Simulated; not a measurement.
# ScAlCu: from a guess to a relaxed structure, part 2 of 2

Aim: relax a trial structure of ScAlCu and see where it ends.

DFT PBE, scalar-relativistic, plane waves, PAW. The steps go on from the part before.

### 4 Spin check on a coarse mesh

Input file input.yaml:

```yaml
crystal:
  lattice:
    - [3.9557645668, 0.0, 0.0]
    - [0.0, 3.9557645668, 0.0]
    - [0.0, 0.0, 5.1070160417]
  atoms:
    - { symbol: Sc, position: [0.5, 0.5, 0.5], spin: 1.0 }
    - { symbol: Al, position: [0.0, 0.0, 0.5] }
    - { symbol: Cu, position: [0.5, 0.5, 0.0] }
basis:
  ecutwfc: 420
kpoints:
  mp_grid: { grid: [4, 4, 4] }
hamiltonian:
  xc: pbe
scf:
  occupations: { method: gaussian, width: 0.1 }
  lower_state_search: "off"
output:
  forces: true
  stress: true
  eigenvalues: true
  populations: true
magnetization:
  spin_polarized: true
```

Command:

```
dft run input.yaml --threads 1 --pin off --max-ram 2560MiB --backend cpu --events-out ev --progress --plain --runs-dir out
```

The program printed, cut to the lines that bear on the results:

```text
[...]
SCF converged after 18 iterations
Magnetization: 0.0000 μB (16.5000 up, 16.5000 down)
Absolute magnetization: 0.0000 μB (∫|ρ↑−ρ↓|, with the PAW one-centre terms)
Spin contamination: 0.0000 ħ² per cell (⟨S²⟩ above its minimum at these occupations)
Per-site moments (μB) at R_I (Å): [(7.419594829735148e-6, 1.053322058600625), (4.5009096718821946e-6, 1.15382352935922), (3.010442420342654e-6, 1.053322058600625)]
Free energy (F): -9295.744133 eV
[...]
E sigma→0 (E₀):  -9295.737353 eV
Entropy (-TS):   -0.013559 eV (-4.520 meV/atom)
Fermi energy:    5.262272 eV
[...]
--- Forces (eV/Å), atoms counted from 1 ---
  atom   1  Sc     0.00000000    -0.00000000    -0.00000000
  atom   2  Al     0.00000000     0.00000000     0.00000000
  atom   3  Cu    -0.00000000    -0.00000000    -0.00000000
[...]
--- Stress (GPa, compression-positive) ---
        0.455390      -0.000000       0.000000
       -0.000000       0.455390       0.000000
        0.000000       0.000000      -0.657846
  P = ⅓ Tr σ = 0.0843 GPa (0.843 kbar)
--- Band table (eV; the first three rows and the last of 36) ---
  k-point 0 ↑: bands = ["-106.6344", "-64.3340", "-63.8660", "-63.8660", "-44.2133", "-22.9744", "-22.7951", "-22.7951", "-0.8831", "2.3576", "2.9670", "2.9670", "3.3641", "3.5786", "3.8409", "5.3864", "5.6058", "7.0488", "7.5773", "7.5773", "7.9793"]
[...]
--- Löwdin populations: 3 sites ---
  site symbol       q [e]    m [muB]
     0     Sc     10.4111     0.0000
     1     Al      3.6084     0.0000
     2     Cu     18.8660     0.0000
  spilling = 0.003467 (of n_electrons = 33.000000)
```

Wall time 10 s (1 thread of Arm Neoverse V1, shared host); peak memory 0.35 GiB.

By site:

```tsv
atom	Löwdin electrons
Sc1	10.41
Al2	3.61
Cu3	18.87
```

The same cell is solved with trial moments on Sc. The largest site moment that stays is 0.00 μB and the cell's total 0.00 μB. The workflow keeps spin only above 0.25 μB on a site, so the next run goes without spin.

### 5 Full relaxation

The end of the coarse run is made exact in the group found at a tolerance of 0.06 Å and reduced to its primitive cell.

Input file input.yaml:

```yaml
crystal:
  lattice:
    - [3.9557645668, 0.0, 0.0]
    - [0.0, 3.9557645668, 0.0]
    - [0.0, 0.0, 5.1070160417]
  atoms:
    - { symbol: Sc, position: [0.5, 0.5, 0.5] }
    - { symbol: Al, position: [0.0, 0.0, 0.5] }
    - { symbol: Cu, position: [0.5, 0.5, 0.0] }
basis:
  ecutwfc: 420
kpoints:
  mp_grid: { grid: [12, 12, 10] }
hamiltonian:
  xc: pbe
scf:
  occupations: { method: gaussian, width: 0.1 }
output:
  forces: true
  stress: true
  eigenvalues: true
relax:
  adjacent_minimum: "off"
  f_tol: 0.01
  max_steps: 80
  cell: { stress_tol: 0.05 }
```

Command:

```
dft run input.yaml --threads 1 --pin off --max-ram 2560MiB --backend cpu --events-out ev --progress --plain --runs-dir out
```

The program printed, cut to the lines that bear on the results:

```text
Warning: RAYON_NUM_THREADS=1 ignored (pool sized by the plan → 1); use --threads N
[...]
[... 5 set-up lines as earlier in the session ...]
[...]
Crystal: 3 atoms, lattice volume = 79.915 Å³
Basis set: ecut = 420 eV, 1593 PW (Γ), exchange–correlation on 54×54×72 points (8 copies of the dense FFT grid, shifted against one another)
Bands: 21, of which v1, the nominal top of the filled ones, is band 17 counted from 1 (16 counted from 0)
[... 1 set-up line as earlier in the session ...]
Space group: P4/mmm (ITA 123), of the structure as read, at distance tolerance 4.3e-5 Å
k-points: 168 of 1440
[...]
  P = ⅓ Tr σ = -0.0118 GPa (-0.118 kbar)
--- Band table (eV; the first three rows and the last of 168) ---
  k-point 0: bands = ["-106.6741", "-64.3683", "-63.9079", "-63.9079", "-44.2257", "-22.9828", "-22.8121", "-22.8121", "-0.9046", "2.3100", "2.9214", "2.9214", "3.3241", "3.5337", "3.8321", "5.3909", "5.6042", "7.0268", "7.5640", "7.5640", "7.8818"]
[...]
--- Relaxed structure (3 steps of the walk, 3 accepted, 1 SCFs on fresh bases) ---
  F+E_penalty+E_count = -9295.68266034 eV   max|allowed force component| = 2.485e-29 eV/Å   (the final SCF, on the basis selected at the relaxed cell)
  cell:  # Å, volume = 80.3492 Å³
    - [3.9737086592276896, 7.5171027574422365e-34, 2.2109125757183046e-33]
    - [7.5171027574422365e-34, 3.9737086592276896, 3.5374601211492877e-34]
    - [2.8543574321268545e-33, 4.5669718914029675e-34, 5.088495135412422]
  atoms:
    - { symbol: Sc, position: [0.49999999999999994, 0.49999999999999994, 0.5] }
    - { symbol: Al, position: [2.0286111486419527e-36, -3.7225014577580744e-34, 0.5] }
    - { symbol: Cu, position: [0.49999999999999994, 0.49999999999999994, 3.611559054582994e-35] }
```

Wall time 86 s (1 thread of Arm Neoverse V1, shared host); peak memory 0.5 GiB.

Step by step:

```
step  energy from step 1 (eV/cell)  largest force component (eV/Å)  pressure (GPa)  volume (Å³)
   1                        0.0000                          0.0000            0.18        79.91
   2                       -0.0011                          0.0000           -0.06        80.48
   3                       -0.0012                          0.0000           -0.01        80.35
   4                       -0.0013                          0.0000           -0.01        80.35
```

Step 1 is the start. Step 4 repeats the geometry before it on a plane-wave basis chosen anew for that cell, so its energy need not be comparable with the rows above.

|  | before | after | change |
| --- | --- | --- | --- |
| a (Å) | 3.956 | 3.974 | +0.5 % |
| b (Å) | 3.956 | 3.974 | +0.5 % |
| c (Å) | 5.107 | 5.088 | -0.4 % |
| volume (Å³/atom) | 26.64 | 26.78 | +0.5 % |
| shortest distance (Å) | 2.554 | 2.544 | -0.4 % |
| space group (0.01 Å) | P4/mmm | P4/mmm | same |

The run keeps the 16 symmetry operations of the start, so it could not have lowered the symmetry.

### 6 Changing settings: ecutwfc 600 eV, mp_grid.grid [6, 6, 5]

input.yaml: that of step 5 with these lines changed.

```diff
@@ -10,5 +10,5 @@
 basis:
-  ecutwfc: 420
+  ecutwfc: "600 eV"
 kpoints:
-  mp_grid: { grid: [12, 12, 10] }
+  mp_grid: { grid: [6, 6, 5] }
 hamiltonian:
@@ -19,4 +19,4 @@
   forces: true
+  eigenvalues: true
   stress: true
-  eigenvalues: true
 relax:
```

Command:

```
dft run input.yaml --threads 1 --pin off --max-ram 2560MiB --backend cpu --events-out ev --progress --plain --runs-dir out
```

The program printed, cut to the lines that bear on the results:

```text
Warning: RAYON_NUM_THREADS=1 ignored (pool sized by the plan → 1); use --threads N
[...]
[... 5 set-up lines as earlier in the session ...]
[...]
Crystal: 3 atoms, lattice volume = 79.915 Å³
Basis set: ecut = 600 eV, 2637 PW (Γ), exchange–correlation on 64×64×90 points (8 copies of the dense FFT grid, shifted against one another)
Bands: 21, of which v1, the nominal top of the filled ones, is band 17 counted from 1 (16 counted from 0)
[... 2 set-up lines as earlier in the session ...]
k-points: 30 of 180
[...]
       -0.000000       0.003857      -0.000000
        0.000000      -0.000000      -0.042388
  P = ⅓ Tr σ = -0.0116 GPa (-0.116 kbar)
--- Band table (eV; the first three rows and the last of 30) ---
  k-point 0: bands = ["-106.6392", "-64.3301", "-63.8754", "-63.8754", "-44.1515", "-22.9248", "-22.7327", "-22.7327", "-0.8945", "2.3587", "2.9635", "2.9635", "3.3535", "3.5659", "3.8382", "5.3751", "5.6361", "7.0937", "7.6136", "7.6136", "7.9445"]
[...]
--- Relaxed structure (2 steps of the walk, 2 accepted, 1 SCFs on fresh bases) ---
  F+E_penalty+E_count = -9295.65182888 eV   max|allowed force component| = 2.100e-29 eV/Å   (the final SCF, on the basis selected at the relaxed cell)
  cell:  # Å, volume = 80.1008 Å³
    - [3.961354137212619, 1.2160019166450676e-34, -7.959285272585898e-34]
    - [1.2160019166450676e-34, 3.961354137212619, -3.5374601211492877e-34]
    - [-1.0275686755656677e-33, -4.5669718914029675e-34, 5.104457719048974]
  atoms:
    - { symbol: Sc, position: [0.5, 0.5, 0.5] }
    - { symbol: Al, position: [0.0, -1.1765944662123616e-34, 0.5] }
    - { symbol: Cu, position: [0.5, 0.5, 1.0385380558046296e-35] }
```

Run time: 21 s. Hardware: 1 thread of Arm Neoverse V1, shared host; peak memory 0.4 GiB.

```tsv
run	ending	energy change	pressure (GPa)	gap (eV)	force (eV/Å)	cycles	time
step 5	converged	0	0.0	0.00	0.00	-	86 s
variant	converged	+10.3 meV/atom	0.0	0.00	0.00	-	21 s
```

Changing the cutoff and k-point mesh moves the energy by +10.3 meV/atom, and the final volume goes from 80.35 to 80.10 Å³. More than one kind of setting changed, and this run alone doesn't tell their shares apart. Cost: 21 s against 86 s. These settings are too coarse to quote as the system's properties.

### 7 Results

The summary covers parts 1 to 2. Changes of volume or cell count from the first structure of part 1.

| quantity | value |
| --- | --- |
| symmetry at the end (tolerance 0.05 Å) | space group P4/mmm (No. 123) |
| conventional cell | a = 3.974 Å, b = 3.974 Å, c = 5.088 Å, α = 90.00°, β = 90.00°, γ = 90.00° |
| volume | 26.78 Å³/atom |
| energy over the elements | +0.94 eV/atom |
| gap on the mesh | none (metal) |

**Reading.** The space group P4/mmm (No. 123) is kept, and the volume per atom grows by 78.5 % from the first guess. With a positive formation energy it can't be a ground state. No finished test with a distortion of lower symmetry is shown, so the end may be a saddle point. Other magnetic orders were not searched.
